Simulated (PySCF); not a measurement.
# VH₁₂O₆ (+2): ligand-field states

Wanted: ligand-field states for VH₁₂O₆ (+2).

Computed with PySCF 2.14.0 and routines of our own; the level stands in each step. Atoms count from 0.

## (1) The system as given

19 atoms, charge 2, states of the metal's open shell are computed; geometry from: model geometry, bond lengths from ionic radii.

## (2) Ligand-field states: state-averaged CASSCF

The job: settings as JSON, then the geometry in Å.

```
{"job": {"kind": "lf", "basis": {"metal": "x2c-TZVPall", "ligand": "x2c-SVPall"}, "nevpt": true}, "charge": 2, "metal": "V", "open_shell": "d3"}
V      0.000000     0.000000     0.000000
O      0.000000     0.000000     2.150000
H      0.775000     0.000000     2.725000
H     -0.775000     0.000000     2.725000
O      0.000000     0.000000    -2.150000
H      0.775000     0.000000    -2.725000
H     -0.775000     0.000000    -2.725000
O      2.150000     0.000000     0.000000
H      2.725000     0.775000     0.000000
H      2.725000    -0.775000     0.000000
O     -2.150000     0.000000     0.000000
H     -2.725000     0.775000     0.000000
H     -2.725000    -0.775000     0.000000
O      0.000000     2.150000     0.000000
H      0.000000     2.725000     0.775000
H      0.000000     2.725000    -0.775000
O     -0.000000    -2.150000     0.000000
H     -0.000000    -2.725000     0.775000
H     -0.000000    -2.725000    -0.775000
```

Method: state-averaged CASSCF of the metal d shell, SC-NEVPT2 on the averaged canonical orbitals, state-interaction spin-orbit coupling.

Started as:

```bash
$ OMP_NUM_THREADS=1 python lf_run.py task.json out
```

This one command runs all jobs of the session in turn.

The log of the run:

```text
basis functions 192, electrons 81, active (3e, 5o)
stage 1: DIIS on the effective Fock matrix, level shift 0.30
cycle   1  E = -1402.8112718880  dE = -1.403e+03  max|g| = 7.649e-01
cycle   2  E = -1403.7440933200  dE = -9.328e-01  max|g| = 4.177e-01
cycle   3  E = -1403.8441444845  dE = -1.001e-01  max|g| = 1.587e-01
cycle   4  E = -1403.8675615873  dE = -2.342e-02  max|g| = 3.299e-02
cycle   5  E = -1403.8701630259  dE = -2.601e-03  max|g| = 1.779e-02
cycle   6  E = -1403.8708920735  dE = -7.290e-04  max|g| = 8.917e-03
cycle   7  E = -1403.8709881120  dE = -9.604e-05  max|g| = 4.495e-03
cycle   8  E = -1403.8710066023  dE = -1.849e-05  max|g| = 2.240e-03
cycle   9  E = -1403.8710099645  dE = -3.362e-06  max|g| = 1.080e-03
cycle  10  E = -1403.8710105707  dE = -6.063e-07  max|g| = 4.985e-04
cycle  11  E = -1403.8710106727  dE = -1.020e-07  max|g| = 2.325e-04
cycle  12  E = -1403.8710106911  dE = -1.842e-08  max|g| = 1.062e-04
cycle  13  E = -1403.8710106950  dE = -3.892e-09  max|g| = 4.779e-05
cycle  14  E = -1403.8710106958  dE = -8.024e-10  max|g| = 2.104e-05
cycle  15  E = -1403.8710106959  dE = -1.455e-10  max|g| = 9.409e-06
converged average energy = -1403.8710106959

 mult deg   label        CASSCF/cm-1   NEVPT2/cm-1
   4   1   4Ag                 0.0           0.0
   4   3   4Tg             10459.3       11921.3
   2   2   2Eg             16131.1       14410.2
   2   3   2Tg             16987.8       15360.5
   4   3   4Tg             17146.5       18641.3
   2   3   2Tg             22638.2       20580.5
   2   1   2Ag             24159.5       23927.4
   2   3   2Tg             27168.8       26968.0
   2   3   2Tg             27762.7       27297.9
   4   3   4Tg             28407.9       28375.4
   2   2   2Eg             29548.8       28431.6
   2   3   2Tg             33203.1       32404.1
   2   3   2Tg             38728.8       37653.3
   2   3   2Tg             38448.6       39304.9
   2   1   2Ag             42757.7       39467.9
   2   3   2Tg             43993.2       41256.5
   2   2   2Eg             45846.8       45187.1
   2   3   2Tg             49399.2       47271.1
   2   2   2Eg             65250.3       59839.8
   2   3   2Tg             68425.2       62617.4

spin-orbit levels / cm-1
      0.00  x4  4Ag 1.00
  11856.97  x2  4Tg 1.00
  11893.96  x4  4Tg 1.00
  11944.36  x4  4Tg 0.99
  11962.59  x2  4Tg 1.00
  14425.49  x4  2Eg 0.99
  15329.82  x4  2Tg 0.99
  15416.74  x2  2Tg 1.00
  18537.77  x2  4Tg 0.99
  18552.05  x4  4Tg 0.99
  18719.56  x4  4Tg 1.00
  18796.75  x2  4Tg 1.00
  20569.65  x4  2Tg 0.99
  20663.69  x2  2Tg 0.99
  23942.47  x2  2Ag 1.00
  26948.60  x2  2Tg 1.00
  26981.79  x4  2Tg 0.99
  27177.73  x2  2Tg 0.99
  27325.98  x4  2Tg 0.96 4Tg 0.04
  28304.28  x4  4Tg 0.55 2Eg 0.44
```

It took 17 s on 1 thread of Arm Neoverse V1, shared host; peak memory 0.47 GiB.

Key values:

```csv
quantity,value
spin-orbit constant ζ,170 cm⁻¹
```

Powder susceptibility:

```csv
T (K),χT (cm³ K/mol),μ(eff)
2,1.815,3.81
5,1.815,3.81
10,1.816,3.81
20,1.817,3.81
30,1.819,3.81
50,1.822,3.82
75,1.825,3.82
100,1.829,3.82
150,1.836,3.83
200,1.843,3.84
250,1.850,3.85
300,1.857,3.85
```

## (3) Ligand-field states: state-averaged CASSCF (bond length × 0.92)

The job: settings as JSON, then the geometry in Å.

```
{"job": {"kind": "lf", "basis": {"metal": "x2c-TZVPall", "ligand": "x2c-SVPall"}, "nevpt": true, "reuse": true}, "charge": 2, "metal": "V", "open_shell": "d3"}
V      0.000000     0.000000     0.000000
O      0.000000     0.000000     1.978000
H      0.775000     0.000000     2.553000
H     -0.775000     0.000000     2.553000
O      0.000000     0.000000    -1.978000
H      0.775000     0.000000    -2.553000
H     -0.775000     0.000000    -2.553000
O      1.978000     0.000000     0.000000
H      2.553000     0.775000     0.000000
H      2.553000    -0.775000     0.000000
O     -1.978000     0.000000     0.000000
H     -2.553000     0.775000     0.000000
H     -2.553000    -0.775000     0.000000
O      0.000000     1.978000     0.000000
H      0.000000     2.553000     0.775000
H      0.000000     2.553000    -0.775000
O     -0.000000    -1.978000     0.000000
H     -0.000000    -2.553000     0.775000
H     -0.000000    -2.553000    -0.775000
```

Level: state-averaged CASSCF of the metal d shell, SC-NEVPT2 on the averaged canonical orbitals, state-interaction spin-orbit coupling.

The log of the run:

```text
basis functions 192, electrons 81, active (3e, 5o)
start from the orbitals of the previous structure
stage 1: DIIS on the effective Fock matrix, level shift 0.30
cycle   1  E = -1399.0039680146  dE = -1.399e+03  max|g| = 4.211e+00
cycle   2  E = -1403.5813609673  dE = -4.577e+00  max|g| = 6.253e-01
cycle   3  E = -1403.7625595493  dE = -1.812e-01  max|g| = 9.168e-02
cycle   4  E = -1403.7769877156  dE = -1.443e-02  max|g| = 4.052e-02
cycle   5  E = -1403.7801519711  dE = -3.164e-03  max|g| = 1.661e-02
cycle   6  E = -1403.7805895861  dE = -4.376e-04  max|g| = 8.029e-03
cycle   7  E = -1403.7807019674  dE = -1.124e-04  max|g| = 4.285e-03
cycle   8  E = -1403.7807284959  dE = -2.653e-05  max|g| = 2.072e-03
cycle   9  E = -1403.7807339805  dE = -5.485e-06  max|g| = 9.899e-04
cycle  10  E = -1403.7807351127  dE = -1.132e-06  max|g| = 4.514e-04
cycle  11  E = -1403.7807353458  dE = -2.331e-07  max|g| = 2.030e-04
cycle  12  E = -1403.7807353890  dE = -4.314e-08  max|g| = 9.001e-05
cycle  13  E = -1403.7807353969  dE = -7.942e-09  max|g| = 3.948e-05
cycle  14  E = -1403.7807353983  dE = -1.412e-09  max|g| = 1.714e-05
cycle  15  E = -1403.7807353985  dE = -2.378e-10  max|g| = 7.372e-06
converged average energy = -1403.7807353985

 mult deg   label        CASSCF/cm-1   NEVPT2/cm-1
   4   1   4Ag                 0.0           0.0
   2   2   2Eg             16057.6       14256.3
   2   3   2Tg             16853.2       15086.1
   4   3   4Tg             17074.1       19014.3
   2   3   2Tg             23847.4       21431.2
   4   3   4Tg             25515.1       26642.8
   2   1   2Ag             30360.9       30598.9
   2   3   2Tg             33512.0       33716.6
   2   3   2Tg             33861.1       33856.2
   2   2   2Eg             35610.9       34901.6
   2   3   2Tg             40143.4       39439.7
   4   3   4Tg             39630.0       41159.4
   2   3   2Tg             46709.0       43973.8
   2   1   2Ag             48473.9       45446.4
   2   3   2Tg             51187.8       52797.9
   2   3   2Tg             53973.9       53999.0
   2   2   2Eg             57212.7       54405.5
   2   3   2Tg             60910.4       59793.8
   2   3   2Tg             79483.5       74356.4
   2   2   2Eg             78756.9       76640.6

spin-orbit levels / cm-1
      0.00  x4  4Ag 1.00
  14246.79  x4  2Eg 1.00
  15062.94  x4  2Tg 1.00
  15121.06  x2  2Tg 1.00
  18949.25  x2  4Tg 1.00
  18987.07  x4  4Tg 1.00
  19061.38  x2  4Tg 1.00
  19062.62  x4  4Tg 1.00
  21404.86  x4  2Tg 1.00
  21502.42  x2  2Tg 1.00
  26606.52  x4  4Tg 1.00
  26607.76  x2  4Tg 1.00
  26681.71  x4  4Tg 1.00
  26715.67  x2  4Tg 1.00
  30610.02  x2  2Ag 1.00
  33691.71  x2  2Tg 1.00
  33729.32  x4  2Tg 0.99
  33765.20  x2  2Tg 1.00
  33904.46  x4  2Tg 1.00
  34909.78  x4  2Eg 1.00
```

Run time: 13 s. Hardware: 1 thread of Arm Neoverse V1, shared host; peak memory 0.48 GiB.

In short:

```csv
quantity,value
spin-orbit constant ζ,168 cm⁻¹
```

Powder susceptibility:

```csv
T (K),χT (cm³ K/mol),μ(eff)
2,1.842,3.84
20,1.843,3.84
100,1.850,3.85
300,1.865,3.86
```

## (4) Ligand-field states: state-averaged CASSCF (bond length × 0.95)

The job: settings as JSON, then the geometry in Å.

```
{"job": {"kind": "lf", "basis": {"metal": "x2c-TZVPall", "ligand": "x2c-SVPall"}, "nevpt": true, "reuse": true}, "charge": 2, "metal": "V", "open_shell": "d3"}
V      0.000000     0.000000     0.000000
O      0.000000     0.000000     2.042500
H      0.775000     0.000000     2.617500
H     -0.775000     0.000000     2.617500
O      0.000000     0.000000    -2.042500
H      0.775000     0.000000    -2.617500
H     -0.775000     0.000000    -2.617500
O      2.042500     0.000000     0.000000
H      2.617500     0.775000     0.000000
H      2.617500    -0.775000     0.000000
O     -2.042500     0.000000     0.000000
H     -2.617500     0.775000     0.000000
H     -2.617500    -0.775000     0.000000
O      0.000000     2.042500     0.000000
H      0.000000     2.617500     0.775000
H      0.000000     2.617500    -0.775000
O     -0.000000    -2.042500     0.000000
H     -0.000000    -2.617500     0.775000
H     -0.000000    -2.617500    -0.775000
```

Level: state-averaged CASSCF of the metal d shell, SC-NEVPT2 on the averaged canonical orbitals, state-interaction spin-orbit coupling.

The log of the run:

```text
basis functions 192, electrons 81, active (3e, 5o)
start from the orbitals of the previous structure
stage 1: DIIS on the effective Fock matrix, level shift 0.30
cycle   1  E = -1402.8417003412  dE = -1.403e+03  max|g| = 2.457e+00
cycle   2  E = -1403.7891841030  dE = -9.475e-01  max|g| = 3.056e-01
cycle   3  E = -1403.8237077020  dE = -3.452e-02  max|g| = 5.271e-02
cycle   4  E = -1403.8264386448  dE = -2.731e-03  max|g| = 1.487e-02
cycle   5  E = -1403.8267610999  dE = -3.225e-04  max|g| = 7.215e-03
cycle   6  E = -1403.8268344345  dE = -7.333e-05  max|g| = 3.044e-03
cycle   7  E = -1403.8268491684  dE = -1.473e-05  max|g| = 1.593e-03
cycle   8  E = -1403.8268522875  dE = -3.119e-06  max|g| = 7.841e-04
cycle   9  E = -1403.8268528936  dE = -6.060e-07  max|g| = 3.740e-04
cycle  10  E = -1403.8268530101  dE = -1.165e-07  max|g| = 1.742e-04
cycle  11  E = -1403.8268530326  dE = -2.246e-08  max|g| = 7.836e-05
cycle  12  E = -1403.8268530368  dE = -4.216e-09  max|g| = 3.550e-05
cycle  13  E = -1403.8268530376  dE = -8.206e-10  max|g| = 1.570e-05
cycle  14  E = -1403.8268530378  dE = -1.596e-10  max|g| = 6.904e-06
converged average energy = -1403.8268530378

 mult deg   label        CASSCF/cm-1   NEVPT2/cm-1
   4   1   4Ag                 0.0           0.0
   2   2   2Eg             16105.0       14341.2
   2   3   2Tg             16937.1       15230.0
   4   3   4Tg             14199.9       15985.8
   2   3   2Tg             23428.5       21177.0
   4   3   4Tg             22082.0       23412.8
   2   1   2Ag             27665.8       27750.8
   2   3   2Tg             30778.2       30863.7
   2   3   2Tg             31212.0       31061.0
   2   2   2Eg             32978.7       32139.9
   4   3   4Tg             34574.2       35517.2
   2   3   2Tg             37243.0       36540.7
   2   3   2Tg             43824.0       41672.5
   2   1   2Ag             46004.9       42911.1
   2   3   2Tg             45671.4       47036.5
   2   3   2Tg             49101.0       48180.0
   2   2   2Eg             52951.1       51195.2
   2   3   2Tg             55858.4       54388.6
   2   2   2Eg             72291.6       68786.2
   2   3   2Tg             74671.4       69343.0

spin-orbit levels / cm-1
      0.00  x4  4Ag 1.00
  14315.18  x4  2Eg 0.98
  15195.31  x4  2Tg 0.99
  15253.97  x2  2Tg 0.97
  15921.28  x2  4Tg 1.00
  15964.10  x4  4Tg 1.00
  16050.13  x2  4Tg 0.97
  16055.85  x4  4Tg 0.98
  21144.43  x4  2Tg 0.99
  21236.93  x2  2Tg 0.99
  23362.57  x4  4Tg 1.00
  23369.72  x2  4Tg 0.99
  23467.51  x4  4Tg 1.00
  23517.95  x2  4Tg 1.00
  27763.44  x2  2Ag 1.00
  30838.76  x2  2Tg 1.00
  30877.81  x4  2Tg 0.99
  30962.35  x2  2Tg 1.00
  31109.87  x4  2Tg 1.00
  32146.35  x4  2Eg 0.99
```

Wall time 13 s (1 thread of Arm Neoverse V1, shared host); peak memory 0.49 GiB.

In short:

```csv
quantity,value
spin-orbit constant ζ,169 cm⁻¹
```

Powder susceptibility:

```csv
T (K),χT (cm³ K/mol),μ(eff)
2,1.833,3.83
20,1.835,3.83
100,1.843,3.84
300,1.863,3.86
```

## (5) Ligand-field states: state-averaged CASSCF (bond length × 0.98)

The job: settings as JSON, then the geometry in Å.

```
{"job": {"kind": "lf", "basis": {"metal": "x2c-TZVPall", "ligand": "x2c-SVPall"}, "nevpt": true, "reuse": true}, "charge": 2, "metal": "V", "open_shell": "d3"}
V      0.000000     0.000000     0.000000
O      0.000000     0.000000     2.107000
H      0.775000     0.000000     2.682000
H     -0.775000     0.000000     2.682000
O      0.000000     0.000000    -2.107000
H      0.775000     0.000000    -2.682000
H     -0.775000     0.000000    -2.682000
O      2.107000     0.000000     0.000000
H      2.682000     0.775000     0.000000
H      2.682000    -0.775000     0.000000
O     -2.107000     0.000000     0.000000
H     -2.682000     0.775000     0.000000
H     -2.682000    -0.775000     0.000000
O      0.000000     2.107000     0.000000
H      0.000000     2.682000     0.775000
H      0.000000     2.682000    -0.775000
O     -0.000000    -2.107000     0.000000
H     -0.000000    -2.682000     0.775000
H     -0.000000    -2.682000    -0.775000
```

Level: state-averaged CASSCF of the metal d shell, SC-NEVPT2 on the averaged canonical orbitals, state-interaction spin-orbit coupling.

The log of the run:

```text
basis functions 192, electrons 81, active (3e, 5o)
start from the orbitals of the previous structure
stage 1: DIIS on the effective Fock matrix, level shift 0.30
cycle   1  E = -1403.1604439506  dE = -1.403e+03  max|g| = 1.895e+00
cycle   2  E = -1403.8289804915  dE = -6.685e-01  max|g| = 2.462e-01
cycle   3  E = -1403.8548325529  dE = -2.585e-02  max|g| = 4.193e-02
cycle   4  E = -1403.8570765989  dE = -2.244e-03  max|g| = 1.401e-02
cycle   5  E = -1403.8573487862  dE = -2.722e-04  max|g| = 6.847e-03
cycle   6  E = -1403.8574081991  dE = -5.941e-05  max|g| = 2.961e-03
cycle   7  E = -1403.8574199175  dE = -1.172e-05  max|g| = 1.472e-03
cycle   8  E = -1403.8574223765  dE = -2.459e-06  max|g| = 7.309e-04
cycle   9  E = -1403.8574228509  dE = -4.744e-07  max|g| = 3.536e-04
cycle  10  E = -1403.8574229400  dE = -8.910e-08  max|g| = 1.658e-04
cycle  11  E = -1403.8574229568  dE = -1.679e-08  max|g| = 7.552e-05
cycle  12  E = -1403.8574229602  dE = -3.420e-09  max|g| = 3.436e-05
cycle  13  E = -1403.8574229609  dE = -6.803e-10  max|g| = 1.524e-05
cycle  14  E = -1403.8574229610  dE = -1.403e-10  max|g| = 6.740e-06
converged average energy = -1403.8574229610

 mult deg   label        CASSCF/cm-1   NEVPT2/cm-1
   4   1   4Ag                 0.0           0.0
   4   3   4Tg             11816.9       13409.8
   2   2   2Eg             16126.8       14390.9
   2   3   2Tg             16979.4       15322.4
   4   3   4Tg             19009.3       20465.5
   2   3   2Tg             22965.0       20836.5
   2   1   2Ag             25431.2       25327.5
   2   3   2Tg             28481.7       28403.0
   2   3   2Tg             29013.1       28676.7
   2   2   2Eg             30793.4       29788.9
   4   3   4Tg             30580.1       30916.7
   2   3   2Tg             34709.5       33958.0
   2   3   2Tg             40794.2       39418.9
   2   1   2Ag             43939.1       40732.7
   2   3   2Tg             41072.9       42134.2
   2   3   2Tg             45641.4       43504.4
   2   2   2Eg             48644.8       47676.1
   2   3   2Tg             51718.7       49850.2
   2   2   2Eg             67602.7       62837.7
   2   3   2Tg             70680.2       65071.4

spin-orbit levels / cm-1
      0.00  x4  4Ag 1.00
  13345.39  x2  4Tg 1.00
  13374.05  x4  4Tg 0.98
  13412.88  x4  4Tg 0.97
  13446.80  x2  4Tg 1.00
  14431.94  x4  2Eg 0.95 4Tg 0.04
  15298.34  x4  2Tg 0.99
  15379.61  x2  2Tg 0.99
  20325.80  x2  4Tg 0.90 2Tg 0.10
  20358.61  x4  4Tg 0.93 2Tg 0.07
  20527.02  x4  4Tg 0.98
  20601.89  x2  4Tg 1.00
  20854.94  x4  2Tg 0.91 4Tg 0.09
  20971.58  x2  2Tg 0.90 4Tg 0.10
  25341.67  x2  2Ag 1.00
  28380.11  x2  2Tg 1.00
  28417.59  x4  2Tg 1.00
  28568.01  x2  2Tg 1.00
  28721.33  x4  2Tg 0.99
  29786.47  x4  2Eg 0.98
```

Run time: 13 s. Hardware: 1 thread of Arm Neoverse V1, shared host; peak memory 0.48 GiB.

From this job:

```csv
quantity,value
spin-orbit constant ζ,170 cm⁻¹
```

Powder susceptibility:

```csv
T (K),χT (cm³ K/mol),μ(eff)
2,1.823,3.82
20,1.825,3.82
100,1.835,3.83
300,1.860,3.86
```

## (6) Ligand-field states: state-averaged CASSCF (bond length × 1.02)

The job: settings as JSON, then the geometry in Å.

```
{"job": {"kind": "lf", "basis": {"metal": "x2c-TZVPall", "ligand": "x2c-SVPall"}, "nevpt": true, "reuse": true}, "charge": 2, "metal": "V", "open_shell": "d3"}
V      0.000000     0.000000     0.000000
O      0.000000     0.000000     2.193000
H      0.775000     0.000000     2.768000
H     -0.775000     0.000000     2.768000
O      0.000000     0.000000    -2.193000
H      0.775000     0.000000    -2.768000
H     -0.775000     0.000000    -2.768000
O      2.193000     0.000000     0.000000
H      2.768000     0.775000     0.000000
H      2.768000    -0.775000     0.000000
O     -2.193000     0.000000     0.000000
H     -2.768000     0.775000     0.000000
H     -2.768000    -0.775000     0.000000
O      0.000000     2.193000     0.000000
H      0.000000     2.768000     0.775000
H      0.000000     2.768000    -0.775000
O     -0.000000    -2.193000     0.000000
H     -0.000000    -2.768000     0.775000
H     -0.000000    -2.768000    -0.775000
```

Level: state-averaged CASSCF of the metal d shell, SC-NEVPT2 on the averaged canonical orbitals, state-interaction spin-orbit coupling.

The log of the run:

```text
basis functions 192, electrons 81, active (3e, 5o)
start from the orbitals of the previous structure
stage 1: DIIS on the effective Fock matrix, level shift 0.30
cycle   1  E = -1403.0616449165  dE = -1.403e+03  max|g| = 1.886e+00
cycle   2  E = -1403.8429484378  dE = -7.813e-01  max|g| = 2.348e-01
cycle   3  E = -1403.8763863679  dE = -3.344e-02  max|g| = 4.577e-02
cycle   4  E = -1403.8796593682  dE = -3.273e-03  max|g| = 2.072e-02
cycle   5  E = -1403.8800899802  dE = -4.306e-04  max|g| = 7.280e-03
cycle   6  E = -1403.8801800203  dE = -9.004e-05  max|g| = 3.874e-03
cycle   7  E = -1403.8801972662  dE = -1.725e-05  max|g| = 1.816e-03
cycle   8  E = -1403.8802009178  dE = -3.652e-06  max|g| = 9.118e-04
cycle   9  E = -1403.8802016715  dE = -7.537e-07  max|g| = 4.517e-04
cycle  10  E = -1403.8802018118  dE = -1.403e-07  max|g| = 2.132e-04
cycle  11  E = -1403.8802018376  dE = -2.582e-08  max|g| = 9.891e-05
cycle  12  E = -1403.8802018433  dE = -5.670e-09  max|g| = 4.545e-05
cycle  13  E = -1403.8802018444  dE = -1.139e-09  max|g| = 2.042e-05
cycle  14  E = -1403.8802018446  dE = -2.449e-10  max|g| = 9.143e-06
converged average energy = -1403.8802018446

 mult deg   label        CASSCF/cm-1   NEVPT2/cm-1
   4   1   4Ag                 0.0           0.0
   4   3   4Tg              9261.1       10595.2
   2   2   2Eg             16128.9       14421.0
   2   3   2Tg             16981.9       15381.6
   4   3   4Tg             15428.0       16925.8
   2   3   2Tg             22297.3       20310.9
   2   1   2Ag             23038.6       22681.7
   2   3   2Tg             26017.2       25682.5
   2   3   2Tg             26662.9       26071.1
   4   3   4Tg             26561.3       26203.1
   2   2   2Eg             28451.4       27225.8
   2   3   2Tg             31829.0       30975.9
   2   3   2Tg             36742.6       35750.3
   2   3   2Tg             36134.4       36790.7
   2   1   2Ag             41714.0       38340.7
   2   3   2Tg             42693.7       39583.3
   2   2   2Eg             43180.6       42674.2
   2   3   2Tg             47385.5       45013.6
   2   2   2Eg             63363.4       57464.8
   2   3   2Tg             66456.7       60455.1

spin-orbit levels / cm-1
      0.00  x4  4Ag 1.00
  10531.06  x2  4Tg 1.00
  10569.72  x4  4Tg 1.00
  10624.05  x4  4Tg 1.00
  10638.53  x2  4Tg 1.00
  14429.81  x4  2Eg 0.99
  15339.73  x4  2Tg 0.98
  15436.75  x2  2Tg 0.99
  16821.85  x2  4Tg 1.00
  16832.90  x4  4Tg 1.00
  17020.67  x4  4Tg 0.99
  17099.77  x2  4Tg 0.99
  20300.67  x4  2Tg 1.00
  20376.89  x2  2Tg 1.00
  22697.88  x2  2Ag 1.00
  25668.50  x2  2Tg 0.99
  25693.22  x4  2Tg 0.99
  25892.52  x2  2Tg 0.77 4Tg 0.23
  25955.24  x4  2Tg 0.52 4Tg 0.47
  26176.95  x2  4Tg 0.77 2Tg 0.23
```

Run time: 13 s. Hardware: 1 thread of Arm Neoverse V1, shared host; peak memory 0.48 GiB.

In short:

```csv
quantity,value
spin-orbit constant ζ,171 cm⁻¹
```

Powder susceptibility:

```csv
T (K),χT (cm³ K/mol),μ(eff)
2,1.806,3.80
20,1.809,3.80
100,1.822,3.82
300,1.855,3.85
```

(Part 1 of 2 ends here.)
